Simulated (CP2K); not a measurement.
# CH2BrI (SMILES BrCI): PM3

Aim: the vertical singlet–triplet gap of CH2BrI at PM3, from 2 runs. 

The calculation is run with CP2K 2026.2.

11 further runs of the same task are left out: 7 that didn't finish, 4 set aside as unsound or not needed.

### 1 The molecule

CH2BrI: 5 atoms, total charge 0, spin state singlet. As SMILES, `BrCI`. Geometry: relaxed at PBE0-D4/def2-TZVP.

Bond lengths: Br1–C2 1.920 Å, C2–I3 2.126 Å, C2–H4 1.084 Å, C2–H5 1.084 Å. Angles: Br1–C2–I3 114.5°, Br1–C2–H4 108.0°, Br1–C2–H5 108.0°, I3–C2–H4 107.3°, I3–C2–H5 107.3°, H4–C2–H5 111.8°.

### 2 The energy at PM3

qs.inp reads:

```
&GLOBAL
    PROJECT_NAME qs
    RUN_TYPE ENERGY
    PRINT_LEVEL MEDIUM
&END GLOBAL
&FORCE_EVAL
    METHOD QUICKSTEP
    &DFT
        &QS
            METHOD PM3
            EPS_DEFAULT 1.0E-10
            &SE
                &COULOMB
                    CUTOFF [angstrom] 50
                    RC_RANGE [angstrom] 0
                &END COULOMB
                &EXCHANGE
                    CUTOFF [angstrom] 50
                    RC_RANGE [angstrom] 0
                &END EXCHANGE
            &END SE
        &END QS
        # cluster boundary conditions
        &POISSON
            PERIODIC NONE
            POISSON_SOLVER ANALYTIC
        &END POISSON
        &SCF
            SCF_GUESS ATOMIC
            EPS_SCF 1.0E-06
            MAX_SCF 80
            ADDED_MOS 8
            &DIAGONALIZATION
                ALGORITHM STANDARD
            &END DIAGONALIZATION
            &MIXING
                METHOD DIRECT_P_MIXING
                ALPHA 0.4
            &END MIXING
        &END SCF
        # extra output
        &PRINT
            &MOMENTS
                PERIODIC F
                REFERENCE COM
                MAX_MOMENT 1
            &END MOMENTS
            &MO ON
                ENERGIES T
                OCCUPATION_NUMBERS T
                NDIGITS 6
                &EACH
                    QS_SCF 0
                &END EACH
                ADD_LAST NUMERIC
            &END MO
            &HIRSHFELD OFF
            &END HIRSHFELD
        &END PRINT
    &END DFT
    &SUBSYS
        # vacuum box
        &CELL
            ABC 13.2 11.9 12.3
            PERIODIC NONE
        &END CELL
        &COORD
            Br    -1.807600    -0.091200     0.355300
            C      0.027600     0.081600    -0.181200
            I      1.424400    -0.779400     1.170600
            H      0.257900     1.138200    -0.252900
            H      0.147500    -0.422800    -1.133000
        &END COORD
        &TOPOLOGY
            &CENTER_COORDINATES
            &END CENTER_COORDINATES
        &END TOPOLOGY
    &END SUBSYS
&END FORCE_EVAL
```

Launch:

```sh
$ OMP_NUM_THREADS=1 cp2k.psmp -i qs.inp -o qs.out
```

Log:

```text
CP2K| version string:                                       CP2K version 2026.2
[...]
 GLOBAL| Method name                                                        CP2K
[...]
 GLOBAL| Run type                                                         ENERGY
[...]
 *** WARNING in qs_environment.F:2210 :: More added MOs requested than     ***
 *** available. The full set of unoccupied MOs will be used. Use           ***
 *** 'ADDED_MOS -1' to always use all available MOs and to get rid of this ***
[...]
                             - Atoms:                                          5
[...]
                             - Spherical basis functions:                     14
[...]
 Number of electrons:                                                         20
[...]
     1 P_Mix/Diag. 0.40E+00    0.0     0.72370765       -26.8352206309 -2.68E+01
[...]
    21 DIIS/Diag.  0.22E-06    0.0     0.00000033       -29.0750232358 -1.06E-12
  *** SCF run converged in    21 steps ***
  Core-core repulsion energy [eV]:                            788.51802534439264
  Core Hamiltonian energy [eV]:                             -1327.78023290537203
  Two-electron integral energy [eV]:                         -503.81882069588016
  Electronic energy [eV]:                                   -1579.68964325331194
  Total energy [eV]:                                         -791.17161790891942
  Atomic reference energy [eV]:                               792.42782376218020
  Heat of formation [kcal/mol]:                                28.96879746102477
[...]
 SE_DIPOLE| Moment [Debye]         -0.15358557      -0.63246025       1.14098009
 SE_DIPOLE| Derivative [a.u.]       0.00000000       0.00000000       0.00000000
 ENERGY| Total FORCE_EVAL ( QS ) energy [hartree]            -29.075023235846750
[...]
```

Wall time 0.26 s (1 thread of Arm Neoverse V1, shared host).

### 3 The triplet at the same level

molecule.inp reads:

```
&GLOBAL
 PROJECT_NAME molecule
 RUN_TYPE ENERGY
 PRINT_LEVEL MEDIUM
&END GLOBAL
&FORCE_EVAL
 METHOD QS
 &DFT
  MULTIPLICITY 3
  UNRESTRICTED_KOHN_SHAM T
  &QS
   METHOD PM3
   EPS_DEFAULT 1.0E-10
   &SE
    &COULOMB
     CUTOFF [angstrom] 50
     RC_RANGE [angstrom] 0
    &END COULOMB
    &EXCHANGE
     CUTOFF [angstrom] 50
     RC_RANGE [angstrom] 0
    &END EXCHANGE
   &END SE
  &END QS
  &POISSON
   PERIODIC NONE
   POISSON_SOLVER ANALYTIC
  &END POISSON
  &SCF
   SCF_GUESS ATOMIC
   EPS_SCF 1.0E-06
   MAX_SCF 80
   ADDED_MOS 8
   &DIAGONALIZATION
    ALGORITHM STANDARD
   &END DIAGONALIZATION
   &MIXING
    METHOD DIRECT_P_MIXING
    ALPHA 0.4
   &END MIXING
  &END SCF
  &PRINT
   &MOMENTS
    PERIODIC F
    REFERENCE COM
    MAX_MOMENT 1
   &END MOMENTS
   &MO ON
    ENERGIES T
    OCCUPATION_NUMBERS T
    NDIGITS 6
    &EACH
     QS_SCF 0
    &END EACH
    ADD_LAST NUMERIC
   &END MO
   &HIRSHFELD OFF
   &END HIRSHFELD
  &END PRINT
 &END DFT
 &SUBSYS
  &CELL
   ABC 13.2 11.9 12.3
   PERIODIC NONE
  &END CELL
  &COORD
   Br    -1.807600    -0.091200     0.355300
   C      0.027600     0.081600    -0.181200
   I      1.424400    -0.779400     1.170600
   H      0.257900     1.138200    -0.252900
   H      0.147500    -0.422800    -1.133000
  &END COORD
  &TOPOLOGY
   &CENTER_COORDINATES
   &END CENTER_COORDINATES
  &END TOPOLOGY
 &END SUBSYS
&END FORCE_EVAL
```

Launch:

```sh
$ OMP_NUM_THREADS=1 cp2k.psmp molecule.inp > molecule.out
```

Log:

```text
CP2K| version string:                                       CP2K version 2026.2
[...]
 GLOBAL| Method name                                                        CP2K
[...]
 GLOBAL| Run type                                                         ENERGY
[...]
 *** WARNING in qs_environment.F:2191 :: More ADDED_MOs requested for beta ***
 *** spin than available.                                                  ***
 *** WARNING in qs_environment.F:2210 :: More added MOs requested than     ***
 *** available. The full set of unoccupied MOs will be used. Use           ***
 *** 'ADDED_MOS -1' to always use all available MOs and to get rid of this ***
[...]
                             - Atoms:                                          5
[...]
                             - Spherical basis functions:                     14
[...]
 Number of electrons:                                                         11
[...]
     1 P_Mix/Diag. 0.40E+00    0.0     0.43675569       -26.8352206309 -2.68E+01
[...]
    27 DIIS/Diag.  0.98E-06    0.0     0.00000084       -29.0029535941 -4.12E-12
  *** SCF run converged in    27 steps ***
  Core-core repulsion energy [eV]:                            788.51802534439264
  Core Hamiltonian energy [eV]:                             -1318.56328703295253
  Two-electron integral energy [eV]:                         -518.33048307054003
  Electronic energy [eV]:                                   -1577.72852856822237
  Total energy [eV]:                                         -789.21050322382996
  Atomic reference energy [eV]:                               792.42782376218020
  Heat of formation [kcal/mol]:                                74.19318004349023
[...]
 SE_DIPOLE| Moment [Debye]         -3.47802211       0.73635800      -0.86960901
 SE_DIPOLE| Derivative [a.u.]       0.00000000       0.00000000       0.00000000
 ENERGY| Total FORCE_EVAL ( QS ) energy [hartree]            -29.002953594132553
[...]
```

Wall time 0.3 s (1 thread of Arm Neoverse V1, shared host).

### 4 Results

Level: PM3.

| quantity | value |
| --- | --- |
| singlet: total energy | -29.07502 Eh |
| singlet: dipole moment | 1.31 D |
| singlet: HOMO energy | -9.64 eV |
| singlet: LUMO energy | -1.39 eV |
| singlet: HOMO–LUMO gap | 8.25 eV |
| singlet: heat of formation | 29.0 kcal/mol |
| triplet: total energy | -29.00295 Eh |
| triplet: dipole moment | 3.66 D |
| triplet: HOMO energy (highest over α and β) | -7.88 eV |
| triplet: LUMO energy (lowest over α and β) | -3.60 eV |
| triplet: heat of formation | 74.2 kcal/mol |
| vertical energy of the triplet above the singlet | 1.961 eV |

**Reading.** At this shape the triplet lies 1.96 eV (45 kcal/mol) above the singlet.
